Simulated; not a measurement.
# CO on a two-dimensional sheet of PtS₂ of the 1H type: a probe moved over the surface at fixed height

Aim: map the energy of CO on a two-dimensional sheet of PtS₂ of the 1H type (12 atoms of substrate and one adsorbate in a 2 × 2 cell) over two coordinates, and find its wells, ridges and stiffness.

Method: DFT PBE+D3(BJ), scalar-relativistic, plane waves, PAW.

4 further runs of the same task are left out: 4 set aside as unsound or not needed.

**1. Starting point**

It takes space group P-6m2 (No. 187, hexagonal). Conventional cell: a = 3.428 Å, b = 3.428 Å, c = 32.000 Å, α = 90.00°, β = 90.00°, γ = 120.00°. Pt (site symmetry -6m2) has 6 S at 2.43 Å as nearest neighbours. S (site symmetry 3m) is surrounded by 3 Pt at 2.43 Å.

As a file:

```
Pt S
1.0
     3.42846    0.00000    0.00000
    -1.71423    2.96914    0.00000
     0.00000    0.00000   32.00000
Pt S
1 2
Cartesian
  0.0000 0.0000 16.0000
  0.0000 1.9794 17.4173
  0.0000 1.9794 14.5827
```

This sheet was relaxed beforehand with the same method; its gap on the mesh is none (metal).

**2. The grid**

Atoms count from 1 in the order of the input.

CO (O end down) is moved over the surface cell at a fixed height above a rigid substrate; the origin of the map has the adsorbate above S5; the height is held at 3.30 Å.

First coordinate, position of O13 along the first surface vector, from above S5: 6 values from 0.000 to 0.833, periodic. Second coordinate, position of O13 along the second surface vector, from above S5: 6 values from 0.000 to 0.833, periodic.

Nothing else is relaxed. Points are written as (first, second).

The two vectors of the plane (Å): (3.429, 0.000, 0.000); (-1.714, 2.969, 0.000).

Below, 8 of the grid's runs; all are launched alike.

**3. Grid point (0/6, 0/6) of the map's two axes**

The cell repeats along c, and a dipole correction in the vacuum removes the field between the copies.

The input, input.yaml:

```yaml
crystal:
  lattice:
    - [6.8569262214, -1.0e-10, 0.0]
    - [-3.4284631106, 5.9382722996, 0.0]
    - [0.0, 0.0, 21.5845040338]
  atoms:
    - { symbol: Pt, position: [0.0, 0.0, 0.2509787581] }
    - { symbol: Pt, position: [0.0, 0.5, 0.2509787581] }
    - { symbol: Pt, position: [0.5, 0.0, 0.2509787581] }
    - { symbol: Pt, position: [0.5, 0.5, 0.2509787581] }
    - { symbol: S, position: [0.1666666667, 0.3333333333, 0.3166393827] }
    - { symbol: S, position: [0.1666666667, 0.8333333333, 0.3166393827] }
    - { symbol: S, position: [0.6666666667, 0.3333333333, 0.3166393827] }
    - { symbol: S, position: [0.6666666667, 0.8333333333, 0.3166393827] }
    - { symbol: S, position: [0.1666666667, 0.3333333333, 0.1853181335] }
    - { symbol: S, position: [0.1666666667, 0.8333333333, 0.1853181335] }
    - { symbol: S, position: [0.6666666667, 0.3333333333, 0.1853181335] }
    - { symbol: S, position: [0.6666666667, 0.8333333333, 0.1853181335] }
    - { symbol: O, position: [0.1666666667, 0.3333333333, 0.4695268429] }
    - { symbol: C, position: [0.1666666667, 0.3333333333, 0.5228058062] }
basis:
  ecutwfc: 420
kpoints:
  mp_grid: { grid: [6, 6, 1] }
hamiltonian:
  xc: pbe
  pseudopotentials: { kind: paw, paw: { folder: soft_1 } }
  dispersion: d3bj
scf:
  occupations: { method: gaussian, width: 0.1 }
output:
  forces: true
  eigenvalues: true
efield:
  axis: 3
  dipole_correction: true
  ramp_width: 0.04
```

Launch:

```console
> dft run input.yaml --threads 1 --pin off --max-ram 3072MiB --backend cpu --events-out ev --progress --plain --runs-dir out
```

Standard output (excerpt; [...] marks lines left out):

```text
Warning: RAYON_NUM_THREADS=1 ignored (pool sized by the plan → 1); use --threads N
[...]
Pseudopotentials: kind: paw
Pseudopotential: Pt, paw, valence charge 18, recommended cutoff 420 eV (normal), <dir>
Pseudopotential: S, paw, valence charge 6, recommended cutoff 420 eV (normal), <dir>
Pseudopotential: O, paw, valence charge 6, recommended cutoff 420 eV (normal), <dir>
Pseudopotential: C, paw, valence charge 4, recommended cutoff 420 eV (normal), <dir>
Functional definition: PBE
[...]
Crystal: 14 atoms, lattice volume = 878.884 Å³
Basis set: ecut = 420 eV, 17221 PW (Γ), exchange–correlation on 96×96×300 points (8 copies of the dense FFT grid, shifted against one another)
Bands: 79, of which v1, the nominal top of the filled ones, is band 65 counted from 1 (64 counted from 0)
Symmetry: 6 space group operations
Space group: P3m1 (ITA 156), of the structure as read, at distance tolerance 9.6e-5 Å
k-points: 7 of 36 (time reversal used)
[...]
SCF iter   1: F=—  HF=-58137.531628 eV  |F-HF|=—  |Δ(HF+E_count)|=         —  Δρ=5.04e-2  dr2=2.76e1  ethr=3.10e-3  p=-0.000 e·Å  D=-7.46e-7 V/Å  ΔV_dip=0.00 eV  dr2_dipole=1.81e-3  V_vac-E_F(+/−)=4.70/4.70 eV  ⟨swp⟩=8.7  Hψ=2700  notcnv=0
[...]
SCF iter  10: F=-58132.666238 eV  HF=-58132.666238 eV  |F-HF|=3.68e-8  |Δ(HF+E_count)|=   2.09e-7  Δρ=2.06e-6  dr2=4.59e-8  ethr=7.69e-11  p=-0.020 e·Å  D=-4.02e-3 V/Å  ΔV_dip=0.09 eV  dr2_dipole=1.09e-10  V_vac-E_F(+/−)=5.27/5.18 eV  ⟨swp⟩=37.3  Hψ=3104  notcnv=0
the search or the solves at the SCF's close seem to have found levels that the self-consistency loop had missed (the run counts 1). By its estimate they hold under 1e-12 electrons; where the run keeps them, the occupations were computed again with them
[...]
SCF converged after 10 iterations
Free energy (F): -58132.666238 eV
[...]
E sigma→0 (E₀):  -58132.651550 eV
Entropy (-TS):   -0.029376 eV (-2.098 meV/atom)
Fermi energy:    -0.841903 eV
Dipole field:    D = -0.004017 V/Å  (p = -0.019510 e·Å, saw-weighted, corrected)
Work function:   Φ+ = 5.2686 eV   Φ− = 5.1819 eV
Levels:          The Fermi level and band energies are counted from a zero that moves with the ramp; work functions are not
[...]
--- Forces (eV/Å), atoms counted from 1 ---
  atom   1  Pt     0.00000000     0.01487791     0.00401436
  atom   2  Pt     0.01288464    -0.00743895     0.00401436
  atom   3  Pt     0.00000000     0.00000000    -0.00362410
  atom   4  Pt    -0.01288464    -0.00743895     0.00401436
  atom   5  S     -0.00000000     0.00000000    -0.11192381
  atom   6  S      0.00019959     0.00011523    -0.00788895
  atom   7  S     -0.00000000    -0.00023047    -0.00788895
  atom   8  S     -0.00019959     0.00011523    -0.00788895
[...]
--- Band table (eV; the first three rows and the last of 7) ---
[...]
```

It took 49 s on 1 thread of Intel Xeon Platinum 8488C (Sapphire Rapids), shared host; peak memory 1.1 GiB.

Read from this run: work function 5.27 eV (top face), 5.18 eV (bottom face); dipole along +c -0.020 e·Å per cell.

**4. Grid point (0/6, 2/6) of the map's two axes**

input.yaml: that of step 3 with these lines changed.

```diff
@@ -18,4 +18,4 @@
     - { symbol: S, position: [0.6666666667, 0.8333333333, 0.1853181335] }
-    - { symbol: O, position: [0.1666666667, 0.3333333333, 0.4695268429] }
-    - { symbol: C, position: [0.1666666667, 0.3333333333, 0.5228058062] }
+    - { symbol: O, position: [0.1666666667, 0.5, 0.4695268429] }
+    - { symbol: C, position: [0.1666666667, 0.5, 0.5228058062] }
 basis:
```

Launch:

```console
> dft run input.yaml --threads 1 --pin off --max-ram 3072MiB --backend cpu --events-out ev --progress --plain --runs-dir out
```

Standard output (excerpt; [...] marks lines left out):

```text
Warning: RAYON_NUM_THREADS=1 ignored (pool sized by the plan → 1); use --threads N
[...]
[... 6 set-up lines as earlier in the session ...]
[...]
Crystal: 14 atoms, lattice volume = 878.884 Å³
Basis set: ecut = 420 eV, 17221 PW (Γ), exchange–correlation on 96×96×300 points (8 copies of the dense FFT grid, shifted against one another)
Bands: 79, of which v1, the nominal top of the filled ones, is band 65 counted from 1 (64 counted from 0)
Symmetry: 1 space group operations
Space group: P1 (ITA 1), of the structure as read, at distance tolerance 9.6e-5 Å
[...]
SCF converged after 10 iterations
Free energy (F): -58132.681846 eV
[...]
E sigma→0 (E₀):  -58132.667116 eV
Entropy (-TS):   -0.029460 eV (-2.104 meV/atom)
Fermi energy:    -0.850351 eV
Dipole field:    D = -0.004834 V/Å  (p = -0.023478 e·Å, saw-weighted, corrected)
Work function:   Φ+ = 5.2863 eV   Φ− = 5.1820 eV
Levels:          The Fermi level and band energies are counted from a zero that moves with the ramp; work functions are not
[...]
--- Forces (eV/Å), atoms counted from 1 ---
  atom   1  Pt     0.00860106     0.01618268     0.01028790
  atom   2  Pt     0.00173164    -0.00355161     0.00985697
  atom   3  Pt    -0.00542503     0.00406320     0.00034005
  atom   4  Pt    -0.00462126    -0.01245175     0.00472169
  atom   5  S      0.01331076    -0.02983389    -0.05770806
  atom   6  S     -0.00846547     0.01018136    -0.01452937
  atom   7  S     -0.00268315    -0.00083541    -0.01041804
  atom   8  S      0.00506395     0.00393993    -0.00756667
[...]
--- Band table (eV; the first three rows and the last of 20) ---
[...]
```

Wall time 2 min (1 thread of Intel Xeon Platinum 8488C (Sapphire Rapids), shared host); peak memory 1.5 GiB.

From the log: work function 5.29 eV (top face), 5.18 eV (bottom face); dipole along +c -0.023 e·Å per cell.

**5. Point (2/6, 4/6) of the map's two axes**

input.yaml: that of step 4 with these lines changed.

```diff
@@ -18,4 +18,4 @@
     - { symbol: S, position: [0.6666666667, 0.8333333333, 0.1853181335] }
-    - { symbol: O, position: [0.1666666667, 0.5, 0.4695268429] }
-    - { symbol: C, position: [0.1666666667, 0.5, 0.5228058062] }
+    - { symbol: O, position: [0.3333333333, 0.6666666667, 0.4695268429] }
+    - { symbol: C, position: [0.3333333333, 0.6666666667, 0.5228058062] }
 basis:
```

Launch:

```console
> dft run input.yaml --threads 1 --pin off --max-ram 3072MiB --backend cpu --events-out ev --progress --plain --runs-dir out
```

Standard output (excerpt; [...] marks lines left out):

```text
Warning: RAYON_NUM_THREADS=1 ignored (pool sized by the plan → 1); use --threads N
[...]
[... 6 set-up lines as earlier in the session ...]
[...]
Crystal: 14 atoms, lattice volume = 878.884 Å³
Basis set: ecut = 420 eV, 17221 PW (Γ), exchange–correlation on 96×96×300 points (8 copies of the dense FFT grid, shifted against one another)
Bands: 79, of which v1, the nominal top of the filled ones, is band 65 counted from 1 (64 counted from 0)
[... 2 set-up lines as earlier in the session ...]
[...]
SCF converged after 9 iterations
Free energy (F): -58132.687980 eV
[...]
E sigma→0 (E₀):  -58132.673227 eV
Entropy (-TS):   -0.029506 eV (-2.108 meV/atom)
Fermi energy:    -0.853202 eV
Dipole field:    D = -0.005120 V/Å  (p = -0.024868 e·Å, saw-weighted, corrected)
Work function:   Φ+ = 5.2923 eV   Φ− = 5.1818 eV
Levels:          The Fermi level and band energies are counted from a zero that moves with the ramp; work functions are not
[...]
--- Forces (eV/Å), atoms counted from 1 ---
  atom   1  Pt     0.00000000     0.00000000     0.01535870
  atom   2  Pt    -0.00281976    -0.00162799     0.00565472
  atom   3  Pt     0.00000000     0.00325597     0.00565472
  atom   4  Pt     0.00281976    -0.00162799     0.00565472
  atom   5  S     -0.00000000    -0.02196017    -0.02055322
  atom   6  S     -0.01901806     0.01098008    -0.02055322
  atom   7  S      0.00000000     0.00000000    -0.01081017
  atom   8  S      0.01901806     0.01098008    -0.02055322
[...]
--- Band table (eV; the first three rows and the last of 7) ---
[...]
```

Run time: 33 s. Hardware: 1 thread of Intel Xeon Platinum 8488C (Sapphire Rapids), shared host; peak memory 1 GiB.

Read from this run: work function 5.29 eV (top face), 5.18 eV (bottom face); dipole along +c -0.025 e·Å per cell.

[end of part 1 of 2]
